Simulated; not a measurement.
# CsIn: one candidate structure

Where does CsIn go from the start given, caesium chloride type (Pm-3m, No. 221)?

Method: DFT PBE, scalar-relativistic, plane waves, PAW.

### 1 The system as given

It takes space group Pm-3m (No. 221, cubic). Conventional cell: a = 4.151 Å, b = 4.151 Å, c = 4.151 Å, α = 90.00°, β = 90.00°, γ = 90.00°. Around Cs (site symmetry m-3m) lie 8 In at 3.60 Å. In (site symmetry m-3m) has 8 Cs at 3.60 Å as nearest neighbours.

As a file:

```xyz
2
Lattice="4.1514 0.0000 0.0000 0.0000 4.1514 0.0000 0.0000 0.0000 4.1514" Properties=species:S:1:pos:R:3 pbc="T T T"
Cs    0.0000    0.0000    0.0000
In    2.0757    2.0757    2.0757
```

### 2 A first look at the start

input.yaml reads:

```yaml
crystal:
  lattice:
    - [4.1514301649, 0.0, 0.0]
    - [0.0, 4.1514301649, 0.0]
    - [0.0, 0.0, 4.1514301649]
  atoms:
    - { symbol: Cs, position: [0.0, 0.0, 0.0] }
    - { symbol: In, position: [0.5, 0.5, 0.5] }
basis:
  ecutwfc: 420
kpoints:
  mp_grid: { grid: [4, 4, 4] }
hamiltonian:
  xc: pbe
scf:
  occupations: { method: gaussian, width: 0.1 }
  lower_state_search: "off"
output:
  forces: true
  stress: true
  eigenvalues: true
```

On the command line:

```sh
dft run input.yaml --threads 1 --pin off --max-ram 2560MiB --backend cpu --events-out ev --progress --plain --runs-dir out
```

Log (excerpt; [...] marks lines left out):

```text
Warning: RAYON_NUM_THREADS=1 ignored (pool sized by the plan → 1); use --threads N
[...]
Pseudopotentials: kind: paw
Pseudopotential: Cs, paw, valence charge 9, recommended cutoff 420 eV (normal), Cs.paw
Pseudopotential: In, paw, valence charge 13, recommended cutoff 420 eV (normal), In.paw
Functional definition: PBE
[...]
Crystal: 2 atoms, lattice volume = 71.547 Å³
Basis set: ecut = 420 eV, 1365 PW (Γ), exchange–correlation on 60×60×60 points (8 copies of the dense FFT grid, shifted against one another)
Bands: 15, of which v1, the nominal top of the filled ones, is band 11 counted from 1 (10 counted from 0)
Symmetry: 48 space group operations
Space group: Pm-3m (ITA 221), of the structure as read, at distance tolerance 4.2e-5 Å
k-points: 10 of 64
[...]
SCF iter   1: F=—  HF=-11267.916237 eV  |F-HF|=—  |Δ(HF+E_count)|=         —  Δρ=1.79e-3  dr2=4.59e-3  ethr=1.77e-3  ⟨swp⟩=6.1  Hψ=857  notcnv=0
[...]
SCF iter   6: F=-11267.914839 eV  HF=-11267.914839 eV  |F-HF|=1.67e-8  |Δ(HF+E_count)|=   2.22e-8  Δρ=7.71e-6  dr2=2.77e-8  ethr=4.55e-10  ⟨swp⟩=6.9  Hψ=773  notcnv=0
[...]
SCF converged after 6 iterations
Free energy (F): -11267.914839 eV
[...]
E sigma→0 (E₀):  -11267.911081 eV
Entropy (-TS):   -0.007515 eV (-3.757 meV/atom)
Fermi energy:    8.332463 eV
[...]
--- Forces (eV/Å), atoms counted from 1 ---
  atom   1  Cs    -0.00000000     0.00000000    -0.00000000
  atom   2  In     0.00000000    -0.00000000    -0.00000000
[...]
--- Stress (GPa, compression-positive) ---
        4.873754      -0.000000       0.000000
        0.000000       4.873754       0.000000
        0.000000       0.000000       4.873754
  P = ⅓ Tr σ = 4.8738 GPa (48.738 kbar)
--- Band table (eV; the first three rows and the last of 10) ---
  k-point 0: bands = ["-14.0318", "-6.3087", "-6.3087", "-6.2774", "-6.2774", "-6.2774", "-0.6233", "-0.6233", "-0.6233", "2.2456", "10.0363", "10.0363", "11.5465", "11.5465", "11.5465"]
[...]
```

Wall time 1.6 s (1 thread of Arm Neoverse V1, shared host); peak memory 0.3 GiB.

Read-out: pressure 4.9 GPa, largest force 0.00 eV/Å, gap on this mesh none (metal). With stress or forces this large, a rough relaxation on a coarse mesh goes ahead of the careful one.

### 3 A loose first relaxation

input.yaml, as its differences from that of step 2:

```diff
@@ -21 +21,6 @@
   eigenvalues: true
+relax:
+  adjacent_minimum: "off"
+  f_tol: 0.04
+  max_steps: 70
+  cell: { stress_tol: 0.4 }
```

On the command line:

```sh
dft run input.yaml --threads 1 --pin off --max-ram 2560MiB --backend cpu --events-out ev --progress --plain --runs-dir out
```

Log:

```text
Warning: RAYON_NUM_THREADS=1 ignored (pool sized by the plan → 1); use --threads N
Engine: dft, aarch64-unknown-linux-gnu
[... 4 set-up lines as earlier in the session ...]
  parameter kappa = 0.804
  parameter beta = 0.06672455060314922
  exchange = pbe_x(kappa = kappa, mu = beta*pi^2/3)
  correlation = pbe_c(beta = beta)
Crystal: 2 atoms, lattice volume = 71.547 Å³
Basis set: ecut = 420 eV, 1365 PW (Γ), exchange–correlation on 60×60×60 points (8 copies of the dense FFT grid, shifted against one another)
Bands: 15, of which v1, the nominal top of the filled ones, is band 11 counted from 1 (10 counted from 0)
[... 2 set-up lines as earlier in the session ...]
k-points: 10 of 64
Non-local potential: Cs, projectors of the file, l = 0: 3, l = 1: 2, l = 2: 2, l = 3: 2
Non-local potential: In, projectors of the file, l = 0: 2, l = 1: 2, l = 2: 2, l = 3: 2
PAW form: soft (Blöchl's): semilocal exchange-correlation on the pseudo side does not see the compensation charge
PAW one-centre angular grid: Cs, 194 points (default); XC on 64 Gauss nodes
PAW one-centre angular grid: In, 590 points (default); XC on 64 Gauss nodes
Initial density: superposition of atomic densities (neutral atoms: chi_scale 0, normalization atom), corrected by the library's trained network
Initial wavefunctions: pseudopotential atomic-orbital guess
Functional: x = pbe(κ = 0.804, μ = 0.2195149727645171), c = pbe(β = 0.06672455060314922)
SCF iter   1: F=—  HF=-11267.916237 eV  |F-HF|=—  |Δ(HF+E_count)|=         —  Δρ=1.79e-3  dr2=4.59e-3  ethr=1.77e-3  ⟨swp⟩=6.1  Hψ=857  notcnv=0
preconditioner: auto → Resta (q_TF=auto, 2.241 Å⁻¹)  ε∞=3.2  [insulator: Δε(μ)=0.218 eV  Ē_g=13.387 eV  σ=0.100 eV  W_gap=0.81  n_scr=18 (ndim 8)  ℏωp=19.6 eV  f_vac=0.000  D(μ)=1.52/eV (n_scr^D=6)  ε∞_Penn≈3.2]
SCF iter   2: F=—  HF=-11267.915034 eV  |F-HF|=—  |Δ(HF+E_count)|=   1.20e-3  Δρ=1.06e-3  dr2=1.55e-3  ethr=2.09e-5  ⟨swp⟩=2.2  Hψ=323  notcnv=0
SCF iter   3: F=—  HF=-11267.914901 eV  |F-HF|=—  |Δ(HF+E_count)|=   1.33e-4  Δρ=4.63e-4  dr2=1.30e-4  ethr=7.04e-6  ⟨swp⟩=2.9  Hψ=256  notcnv=0
SCF iter   4: F=—  HF=-11267.914850 eV  |F-HF|=—  |Δ(HF+E_count)|=   5.01e-5  Δρ=9.58e-5  dr2=9.14e-6  ethr=5.93e-7  ⟨swp⟩=2.0  Hψ=198  notcnv=0
SCF iter   5: F=—  HF=-11267.914839 eV  |F-HF|=—  |Δ(HF+E_count)|=   1.16e-5  Δρ=2.27e-5  dr2=5.74e-7  ethr=4.15e-8  ⟨swp⟩=2.0  Hψ=240  notcnv=0
SCF iter   6: F=-11267.914839 eV  HF=-11267.914839 eV  |F-HF|=1.67e-8  |Δ(HF+E_count)|=   2.22e-8  Δρ=7.71e-6  dr2=2.77e-8  ethr=4.55e-10  ⟨swp⟩=6.9  Hψ=773  notcnv=0
SCF 1 converged in 6 iterations: F = -11267.914839 eV  dr2 = 2.77e-8
relax step   1: F+E_penalty+E_count = -11267.91483893 eV  Δ(F+E_penalty+E_count) = +0.000e0 eV  max|allowed force component| = 9.861e-30 eV/Å  Δτ_max = 0.0000 Å  P = +4.874 GPa  Ω = 71.547 Å³  (6 SCF iters, dr2 threshold 1.00e-7 eV, accepted)
Crystal: 2 atoms, lattice volume = 80.882 Å³
Basis set: ecut = 420 eV, 1575 PW (Γ), exchange–correlation on 60×60×60 points (8 copies of the dense FFT grid, shifted against one another)
Initial density: handed on by an earlier stage of this run
Initial wavefunctions: those handed on with the density
iter 1 solved again at ethr=4.51e-5 eV; its pass at ethr=3.10e-3 eV (dr2=9.93e-3 eV) is discarded
SCF iter   1: F=—  HF=-11268.116573 eV  |F-HF|=—  |Δ(HF+E_count)|=         —  Δρ=2.65e-3  dr2=9.89e-3  ethr=4.51e-5  ⟨swp⟩=1.3  Hψ=1175  notcnv=0
preconditioner: auto → Kerker (q_TF=auto, 2.196 Å⁻¹)  [metal: Δε(μ)=0.078 eV  Ē_g=13.331 eV  σ=0.100 eV  W_gap=0.41  n_scr=18 (ndim 8)  ℏωp=18.5 eV  f_vac=0.000  D(μ)=3.69/eV (n_scr^D=26)]
SCF iter   2: F=—  HF=-11268.114146 eV  |F-HF|=—  |Δ(HF+E_count)|=   2.43e-3  Δρ=1.60e-3  dr2=3.50e-3  ethr=4.50e-5  ⟨swp⟩=2.0  Hψ=250  notcnv=0
SCF iter   3: F=—  HF=-11268.113115 eV  |F-HF|=—  |Δ(HF+E_count)|=   1.03e-3  Δρ=3.76e-4  dr2=1.91e-4  ethr=1.59e-5  ⟨swp⟩=2.8  Hψ=257  notcnv=0
SCF iter   4: F=—  HF=-11268.113112 eV  |F-HF|=—  |Δ(HF+E_count)|=   3.01e-6  Δρ=9.93e-5  dr2=6.89e-6  ethr=8.66e-7  ⟨swp⟩=2.8  Hψ=265  notcnv=0
SCF iter   5: F=-11268.113119 eV  HF=-11268.113119 eV  |F-HF|=1.90e-7  |Δ(HF+E_count)|=   7.11e-6  Δρ=1.45e-5  dr2=1.71e-7  ethr=9.09e-10  ⟨swp⟩=4.0  Hψ=798  notcnv=0
SCF 2 converged in 5 iterations: F = -11268.113119 eV  dr2 = 1.71e-7
relax step   2: F+E_penalty+E_count = -11268.11311943 eV  Δ(F+E_penalty+E_count) = -1.983e-1 eV  max|allowed force component| = 2.925e-30 eV/Å  Δτ_max = 0.0000 Å  P = +2.322 GPa  Ω = 80.882 Å³  energy of the carried Pulay correction = -7.822e-4 eV  (5 SCF iters, dr2 threshold 2.00e-7 eV, accepted)
Crystal: 2 atoms, lattice volume = 91.736 Å³
Basis set: ecut = 420 eV, 1791 PW (Γ), exchange–correlation on 60×60×60 points (8 copies of the dense FFT grid, shifted against one another)
iter 1 solved again at ethr=4.41e-5 eV; its pass at ethr=3.10e-3 eV (dr2=9.69e-3 eV) is discarded
SCF iter   1: F=—  HF=-11268.218065 eV  |F-HF|=—  |Δ(HF+E_count)|=         —  Δρ=2.44e-3  dr2=1.04e-2  ethr=4.41e-5  ⟨swp⟩=2.0  Hψ=1190  notcnv=0
preconditioner: auto → Resta (q_TF=auto, 2.150 Å⁻¹)  ε∞=2.7  [insulator: Δε(μ)=0.130 eV  Ē_g=13.227 eV  σ=0.100 eV  W_gap=0.55  n_scr=18 (ndim 8)  ℏωp=17.3 eV  f_vac=0.000  D(μ)=2.69/eV (n_scr^D=18)  ε∞_Penn≈2.7]
SCF iter   2: F=—  HF=-11268.215169 eV  |F-HF|=—  |Δ(HF+E_count)|=   2.90e-3  Δρ=1.29e-3  dr2=2.16e-3  ethr=4.41e-5  ⟨swp⟩=2.2  Hψ=242  notcnv=0
SCF iter   3: F=—  HF=-11268.214809 eV  |F-HF|=—  |Δ(HF+E_count)|=   3.60e-4  Δρ=2.89e-4  dr2=1.27e-4  ethr=9.83e-6  ⟨swp⟩=3.0  Hψ=261  notcnv=0
SCF iter   4: F=—  HF=-11268.214824 eV  |F-HF|=—  |Δ(HF+E_count)|=   1.55e-5  Δρ=6.64e-5  dr2=5.18e-6  ethr=5.75e-7  ⟨swp⟩=2.8  Hψ=246  notcnv=0
SCF iter   5: F=-11268.214831 eV  HF=-11268.214831 eV  |F-HF|=4.40e-8  |Δ(HF+E_count)|=   6.56e-6  Δρ=7.52e-6  dr2=8.86e-8  ethr=9.09e-10  ⟨swp⟩=5.7  Hψ=856  notcnv=0
SCF 3 converged in 5 iterations: F = -11268.214831 eV  dr2 = 8.86e-8
relax step   3: F+E_penalty+E_count = -11268.21483078 eV  Δ(F+E_penalty+E_count) = -1.017e-1 eV  max|allowed force component| = 3.188e-30 eV/Å  Δτ_max = 0.0000 Å  P = +0.775 GPa  Ω = 91.736 Å³  energy of the carried Pulay correction = -1.522e-3 eV  (5 SCF iters, dr2 threshold 2.00e-7 eV, accepted)
Crystal: 2 atoms, lattice volume = 98.340 Å³
Basis set: ecut = 420 eV, 1935 PW (Γ), exchange–correlation on 60×60×60 points (8 copies of the dense FFT grid, shifted against one another)
iter 1 solved again at ethr=1.16e-5 eV; its pass at ethr=3.10e-3 eV (dr2=2.56e-3 eV) is discarded
SCF iter   1: F=—  HF=-11268.231705 eV  |F-HF|=—  |Δ(HF+E_count)|=         —  Δρ=1.16e-3  dr2=2.99e-3  ethr=1.16e-5  ⟨swp⟩=2.1  Hψ=1153  notcnv=0
preconditioner: auto → Resta (q_TF=auto, 2.126 Å⁻¹)  ε∞=2.6  [insulator: Δε(μ)=0.226 eV  Ē_g=13.110 eV  σ=0.100 eV  W_gap=0.72  n_scr=18 (ndim 8)  ℏωp=16.7 eV  f_vac=0.000  D(μ)=2.43/eV (n_scr^D=18)  ε∞_Penn≈2.6]
SCF iter   2: F=—  HF=-11268.230729 eV  |F-HF|=—  |Δ(HF+E_count)|=   9.76e-4  Δρ=6.13e-4  dr2=5.93e-4  ethr=1.16e-5  ⟨swp⟩=2.2  Hψ=239  notcnv=0
SCF iter   3: F=—  HF=-11268.230523 eV  |F-HF|=—  |Δ(HF+E_count)|=   2.06e-4  Δρ=1.14e-4  dr2=2.88e-5  ethr=2.69e-6  ⟨swp⟩=2.1  Hψ=182  notcnv=0
SCF iter   4: F=—  HF=-11268.230500 eV  |F-HF|=—  |Δ(HF+E_count)|=   2.23e-5  Δρ=2.57e-5  dr2=5.99e-7  ethr=1.31e-7  ⟨swp⟩=2.1  Hψ=260  notcnv=0
SCF iter   5: F=-11268.230501 eV  HF=-11268.230501 eV  |F-HF|=6.73e-8  |Δ(HF+E_count)|=   7.95e-7  Δρ=9.82e-6  dr2=8.31e-8  ethr=9.09e-10  ⟨swp⟩=7.2  Hψ=797  notcnv=0
SCF 4 converged in 5 iterations: F = -11268.230501 eV  dr2 = 8.31e-8
relax step   4: F+E_penalty+E_count = -11268.23050098 eV  Δ(F+E_penalty+E_count) = -1.567e-2 eV  max|allowed force component| = 4.091e-29 eV/Å  Δτ_max = 0.0000 Å  P = +0.042 GPa  Ω = 98.340 Å³  energy of the carried Pulay correction = -1.904e-3 eV  (5 SCF iters, dr2 threshold 2.00e-7 eV, accepted)
Basis set: ecut = 420 eV, 1935 PW (Γ), exchange–correlation on 64×64×64 points (8 copies of the dense FFT grid, shifted against one another)
Initial wavefunctions: pseudopotential atomic-orbital guess (no wavefunctions were taken with the density)
iter 1 solved again at ethr=7.45e-7 eV; its pass at ethr=3.10e-3 eV (dr2=1.64e-4 eV) is discarded
SCF iter   1: F=—  HF=-11268.235534 eV  |F-HF|=—  |Δ(HF+E_count)|=         —  Δρ=1.90e-4  dr2=8.23e-6  ethr=7.45e-7  ⟨swp⟩=3.0  Hψ=1303  notcnv=0
preconditioner: auto → Resta (q_TF=auto, 2.126 Å⁻¹)  ε∞=2.6  [insulator: Δε(μ)=0.228 eV  Ē_g=13.055 eV  σ=0.100 eV  W_gap=0.72  n_scr=18 (ndim 8)  ℏωp=16.7 eV  f_vac=0.000  D(μ)=2.41/eV (n_scr^D=18)  ε∞_Penn≈2.6]
SCF iter   2: F=—  HF=-11268.235565 eV  |F-HF|=—  |Δ(HF+E_count)|=   3.08e-5  Δρ=8.36e-5  dr2=1.11e-6  ethr=3.74e-8  ⟨swp⟩=2.0  Hψ=250  notcnv=0
SCF iter   3: F=—  HF=-11268.235573 eV  |F-HF|=—  |Δ(HF+E_count)|=   8.34e-6  Δρ=2.37e-5  dr2=1.05e-7  ethr=5.05e-9  ⟨swp⟩=2.6  Hψ=264  notcnv=0
SCF iter   4: F=-11268.235574 eV  HF=-11268.235574 eV  |F-HF|=4.98e-10  |Δ(HF+E_count)|=   8.92e-7  Δρ=1.20e-6  dr2=1.25e-9  ethr=5.82e-12  ⟨swp⟩=4.9  Hψ=820  notcnv=0
SCF 5 converged in 4 iterations: F = -11268.235574 eV  dr2 = 1.25e-9
relax step   5: F+E_penalty+E_count = -11268.23557382 eV  Δ(F+E_penalty+E_count) = -5.073e-3 eV  max|allowed force component| = 1.806e-29 eV/Å  Δτ_max = 0.0000 Å  P = +0.173 GPa  Ω = 98.340 Å³  stress off target by 1.73e-1 GPa  SCF on the basis re-selected at this cell (its energy is not comparable with the rows above)  (4 SCF iters)
basis re-selected at this cell: Δ(F+E_penalty+E_count) = -5.073e-3 eV, ΔP = +0.130 GPa vs the last step (what re-selecting the basis moved, of the pressure what is left beyond the Pulay correction that the steps carried, after the strain that the cell walked since its last selection, with what the two solves' SCF thresholds leave and, on support functions, any second-order correction that the steps lacked; it is no measure of the basis error at this ecutwfc). The dense FFT grid was sized anew with the basis: this SCF ran on 32×32×32 points, the steps before it on 30×30×30, so part of this shift can come from that change (see relax.cell in the input reference). This SCF's stress stands 1.73e-1 GPa from its target on what of the cell is left free (relax.cell.stress_tol is 4.00e-1 GPa) and its largest allowed force component is 1.81e-29 eV/Å (relax.f_tol is 4.00e-2 eV/Å): within both
SCF converged after 4 iterations
Free energy (F): -11268.235574 eV
Harris-Foulkes:  -11268.235574 eV  (|F-HF|=4.98e-10)
Internal energy: -11268.223539 eV  (E = F + TS)
E sigma→0 (E₀):  -11268.229556 eV
Entropy (-TS):   -0.012035 eV (-6.017 meV/atom)
Fermi energy:    5.490187 eV
--- Per-component energies (eV) ---
  E_band       = -139.541604
  E_kinetic    = 381.866368
  E_local      = -1705.235108  (includes V_loc(G=0)·N_el)
  E_nonlocal   = 395.793451
  E_hartree    = 665.276076
  E_xc         = -389.192308
  E_vxc        = -224.800748  (∫ρ·V_xc dr)
  E_paw        = -9217.595317  (= ΣΔE_a)
  E_vpaw       = -317.717691  (= ΣTr[D̂ρ^β])
  E_aug_tail   = 0.000024  (compensation charges beyond the density's cutoff)
  E_ewald      = -1399.136726
  E_smearing   = -0.012035  (= −TS)
  E_closure    = -0.000000  (closes the sum)
  Σ components = -11268.235574   (vs F -11268.235574, Δ=0.00e0)
--- Forces (eV/Å), atoms counted from 1 ---
  atom   1  Cs    -0.00000000     0.00000000     0.00000000
  atom   2  In     0.00000000     0.00000000     0.00000000
  max |Σ_I F_I| component: 3.54e-29 eV/Å
--- Stress (GPa, compression-positive) ---
        0.172878      -0.000000       0.000000
       -0.000000       0.172878      -0.000000
        0.000000      -0.000000       0.172878
  P = ⅓ Tr σ = 0.1729 GPa (1.729 kbar)
--- Band table (eV; the first three rows and the last of 10) ---
  k-point 0: bands = ["-17.0843", "-9.3083", "-9.3083", "-9.3032", "-9.3032", "-9.3032", "-3.8143", "-3.8143", "-3.8143", "-0.2145", "7.3380", "7.3380", "7.6290", "7.6290", "7.6290"]
  k-point 1: bands = ["-17.0735", "-9.3079", "-9.3065", "-9.3065", "-9.3030", "-9.3004", "-4.0739", "-3.7866", "-3.7866", "0.2603", "5.3035", "7.3039", "7.3039", "7.6430", "8.9500"]
  k-point 2: bands = ["-17.0627", "-9.3097", "-9.3097", "-9.3075", "-9.3027", "-9.2925", "-4.3002", "-3.7585", "-3.7585", "0.8537", "4.0212", "7.0060", "7.0060", "8.1155", "10.3129"]
  k-point 9: bands = ["-17.0226", "-9.3166", "-9.3166", "-9.3166", "-9.2830", "-9.2830", "-4.0609", "-4.0609", "-4.0609", "1.4161", "4.7051", "4.7051", "4.7051", "10.4751", "10.4751"]
--- Relaxed structure (4 steps of the walk, 4 accepted, 1 SCFs on fresh bases) ---
  F+E_penalty+E_count = -11268.23557382 eV   max|allowed force component| = 1.806e-29 eV/Å   (the final SCF, on the basis selected at the relaxed cell)
  cell:  # Å, volume = 98.3398 Å³
    - [4.615759180252493, -2.5679065925163146e-33, 1.2839532962581571e-33]
    - [-1.7975346147614202e-33, 4.615759180252492, 2.5679065925163143e-34]
    - [2.567906592516314e-34, 0.0, 4.615759180252493]
  atoms:
    - { symbol: Cs, position: [2.474238024505929e-34, -1.0873116318631735e-35, -1.1597990739837754e-35] }
    - { symbol: In, position: [0.5, 0.49999999999999994, 0.5] }
```

It took 5.4 s on 1 thread of Arm Neoverse V1, shared host; peak memory 0.33 GiB.

Relaxation path:

```
step  E - E(step 1) (eV/cell)  largest force component (eV/Å)  pressure (GPa)  volume (Å³)
   1                   0.0000                          0.0000            4.87        71.55
   2                  -0.1983                          0.0000            2.32        80.88
   3                  -0.3000                          0.0000            0.78        91.74
   4                  -0.3157                          0.0000            0.04        98.34
   5                  -0.3207                          0.0000            0.17        98.34
```

Step 1 is the start. Step 5 repeats the geometry before it on a plane-wave basis chosen anew for that cell, so its energy need not be comparable with the rows above.

|  | before | after | change |
| --- | --- | --- | --- |
| a (Å) | 4.151 | 4.616 | +11.2 % |
| b (Å) | 4.151 | 4.616 | +11.2 % |
| c (Å) | 4.151 | 4.616 | +11.2 % |
| volume (Å³/atom) | 35.77 | 49.17 | +37.4 % |
| shortest distance (Å) | 3.595 | 3.997 | +11.2 % |
| space group (0.01 Å) | Pm-3m | Pm-3m | same |

Forces and stress were held to the start's 48 operations: a distortion of lower symmetry was not tested.

### 4 Full relaxation

input.yaml reads:

```yaml
crystal:
  lattice:
    - [4.6157591803, 0.0, 0.0]
    - [0.0, 4.6157591803, 0.0]
    - [0.0, 0.0, 4.6157591803]
  atoms:
    - { symbol: Cs, position: [0.0, 0.0, 0.0] }
    - { symbol: In, position: [0.5, 0.5, 0.5] }
basis:
  ecutwfc: 420
kpoints:
  mp_grid: { grid: [12, 12, 12] }
hamiltonian:
  xc: pbe
scf:
  occupations: { method: gaussian, width: 0.1 }
output:
  forces: true
  stress: true
  eigenvalues: true
relax:
  adjacent_minimum: "off"
  f_tol: 0.01
  max_steps: 80
  cell: { stress_tol: 0.05 }
```

On the command line:

```sh
dft run input.yaml --threads 1 --pin off --max-ram 2560MiB --backend cpu --events-out ev --progress --plain --runs-dir out
```

Log (excerpt; [...] marks lines left out):

```text
Warning: RAYON_NUM_THREADS=1 ignored (pool sized by the plan → 1); use --threads N
[...]
[... 4 set-up lines as earlier in the session ...]
[...]
Crystal: 2 atoms, lattice volume = 98.340 Å³
Basis set: ecut = 420 eV, 1935 PW (Γ), exchange–correlation on 64×64×64 points (8 copies of the dense FFT grid, shifted against one another)
Bands: 15, of which v1, the nominal top of the filled ones, is band 11 counted from 1 (10 counted from 0)
[... 1 set-up line as earlier in the session ...]
Space group: Pm-3m (ITA 221), of the structure as read, at distance tolerance 4.6e-5 Å
k-points: 84 of 1728
[...]
SCF iter   1: F=—  HF=-11268.277635 eV  |F-HF|=—  |Δ(HF+E_count)|=         —  Δρ=9.47e-4  dr2=3.47e-3  ethr=1.77e-3  ⟨swp⟩=6.9  Hψ=7382  notcnv=0
[...]
--- Stress (GPa, compression-positive) ---
        0.039952      -0.000000       0.000000
       -0.000000       0.039952       0.000000
        0.000000       0.000000       0.039952
  P = ⅓ Tr σ = 0.0400 GPa (0.400 kbar)
--- Band table (eV; the first three rows and the last of 84) ---
  k-point 0: bands = ["-17.1029", "-9.3194", "-9.3194", "-9.3150", "-9.3150", "-9.3150", "-3.8338", "-3.8338", "-3.8338", "-0.2204", "7.3307", "7.3307", "7.6173", "7.6173", "7.6173"]
[...]
--- Relaxed structure (2 steps of the walk, 2 accepted, 1 SCFs on fresh bases) ---
  F+E_penalty+E_count = -11268.27609136 eV   max|allowed force component| = 6.311e-30 eV/Å   (the final SCF, on the basis selected at the relaxed cell)
  cell:  # Å, volume = 98.4861 Å³
    - [4.618045865706779, 1.2037062152420224e-35, 2.407412430484045e-35]
    - [4.0123540508067405e-36, 4.618045865706779, 0.0]
    - [1.6049416203226962e-35, 0.0, 4.618045865706779]
  atoms:
    - { symbol: Cs, position: [3.259773117008099e-37, -1.9015343182547244e-37, 2.7164775975067487e-38] }
    - { symbol: In, position: [0.5, 0.5, 0.5] }
```

It took 24 s on 1 thread of Arm Neoverse V1, shared host; peak memory 0.43 GiB.

Step by step:

| step | energy from step 1 (eV/cell) | largest force component (eV/Å) | pressure (GPa) | volume (Å³) |
| --- | --- | --- | --- | --- |
| 1 | 0.0000 | 0.0000 | 0.05 | 98.34 |
| 2 | 0.0000 | 0.0000 | 0.04 | 98.49 |
| 3 | 0.0000 | 0.0000 | 0.04 | 98.49 |

Step 1 is the start. Step 3 repeats the geometry before it on a plane-wave basis chosen anew for that cell, so its energy need not be comparable with the rows above.

|  | before | after | change |
| --- | --- | --- | --- |
| a (Å) | 4.616 | 4.618 | 0.0 % |
| b (Å) | 4.616 | 4.618 | 0.0 % |
| c (Å) | 4.616 | 4.618 | 0.0 % |
| volume (Å³/atom) | 49.17 | 49.24 | +0.1 % |
| shortest distance (Å) | 3.997 | 3.999 | 0.0 % |
| space group (0.01 Å) | Pm-3m | Pm-3m | same |

Forces and stress were held to the start's 48 operations: a distortion of lower symmetry was not tested.

(Part 1 of 2 ends here.)
